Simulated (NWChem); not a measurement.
System meant: C$_{3}$H$_{7}$N; SMILES C=CCN

Here is an NWChem input.

```
start job
memory heap 200 mb stack 900 mb global 1100 mb
geometry units angstroms noautoz
  C      0.031130     1.848140    -0.244066
  C      0.278157     0.688602     0.366375
  C     -0.534121    -0.565001     0.186789
  N      0.342231    -1.688657    -0.174217
  H     -0.802658     1.963775    -0.934448
  H      0.644845     2.728889    -0.074402
  H      1.127624     0.593554     1.042562
  H     -1.010148    -0.825418     1.143321
  H     -1.352218    -0.370062    -0.529950
  H      0.727104    -1.531676    -1.104459
  H     -0.200811    -2.548834    -0.226298
end
basis spherical
  C library def2-svp
  N library def2-svp
  H library def2-svp
end
dft
  odft
  mult 2
  xc xpbe96 cpbe96
  iterations 150
  mulliken
end
task dft energy
```

End of the output:

```
 ==============================================================================
                                 internuclear angles
 ------------------------------------------------------------------------------
        center 1       |       center 2       |       center 3       |  degrees
 ------------------------------------------------------------------------------
    2 C                |   1 C                |   5 H                |   121.64
    2 C                |   1 C                |   6 H                |   121.91
    5 H                |   1 C                |   6 H                |   116.45
    1 C                |   2 C                |   3 C                |   124.74
    1 C                |   2 C                |   7 H                |   120.28
    3 C                |   2 C                |   7 H                |   114.97
    2 C                |   3 C                |   4 N                |   110.14
    2 C                |   3 C                |   8 H                |   109.10
    2 C                |   3 C                |   9 H                |   109.28
    4 N                |   3 C                |   8 H                |   106.90
    4 N                |   3 C                |   9 H                |   114.64
    8 H                |   3 C                |   9 H                |   106.59
    3 C                |   4 N                |  10 H                |   109.37
    3 C                |   4 N                |  11 H                |   109.89
   10 H                |   4 N                |  11 H                |   106.55
 ------------------------------------------------------------------------------
                            number of included internuclear angles:         15
 ==============================================================================

 Summary of "ao basis" -> "" (spherical)
 ------------------------------------------------------------------------------
       Tag                 Description            Shells   Functions and Types
 ---------------- ------------------------------  ------  ---------------------
 C                          def2-svp                 6       14   3s2p1d
 N                          def2-svp                 6       14   3s2p1d
 H                          def2-svp                 3        5   2s1p

  pbe96 is a nonlocal functional; adding pw91lda local functional.

                                 NWChem DFT Module
                                 -----------------

 Summary of "ao basis" -> "ao basis" (spherical)
 ------------------------------------------------------------------------------
       Tag                 Description            Shells   Functions and Types
 ---------------- ------------------------------  ------  ---------------------
 C                          def2-svp                 6       14   3s2p1d
 N                          def2-svp                 6       14   3s2p1d
 H                          def2-svp                 3        5   2s1p

  number of electrons :                   32
  multiplicity        :                    2
 ------------------------------------------------------------------------
  no. of electrons and multiplicity not compatible                  32
 ------------------------------------------------------------------------
 ------------------------------------------------------------------------
  current input line :
    28: task dft energy
 ------------------------------------------------------------------------
 ------------------------------------------------------------------------
 There is an error in the input file
 ------------------------------------------------------------------------
 For more information see the NWChem manual at https://nwchemgit.github.io

0: no. of electrons and multiplicity not compatible:Received an Error in Communication
```

### Question
What is wrong, and how is it mended?

### Answer
The program refused the input. Cause: the multiplicity doesn't fit the number of electrons (an even count wants an odd multiplicity, and the reverse). This input runs:
```
start job
memory heap 200 mb stack 900 mb global 1100 mb
geometry units angstroms noautoz
  C      0.031130     1.848140    -0.244066
  C      0.278157     0.688602     0.366375
  C     -0.534121    -0.565001     0.186789
  N      0.342231    -1.688657    -0.174217
  H     -0.802658     1.963775    -0.934448
  H      0.644845     2.728889    -0.074402
  H      1.127624     0.593554     1.042562
  H     -1.010148    -0.825418     1.143321
  H     -1.352218    -0.370062    -0.529950
  H      0.727104    -1.531676    -1.104459
  H     -0.200811    -2.548834    -0.226298
end
basis spherical
  * library def2-svp
end
dft
  xc xpbe96 cpbe96
  iterations 150
  mulliken
end
task dft energy
```
It converges to -172.88580 Ha (PBE/def2-SVP).
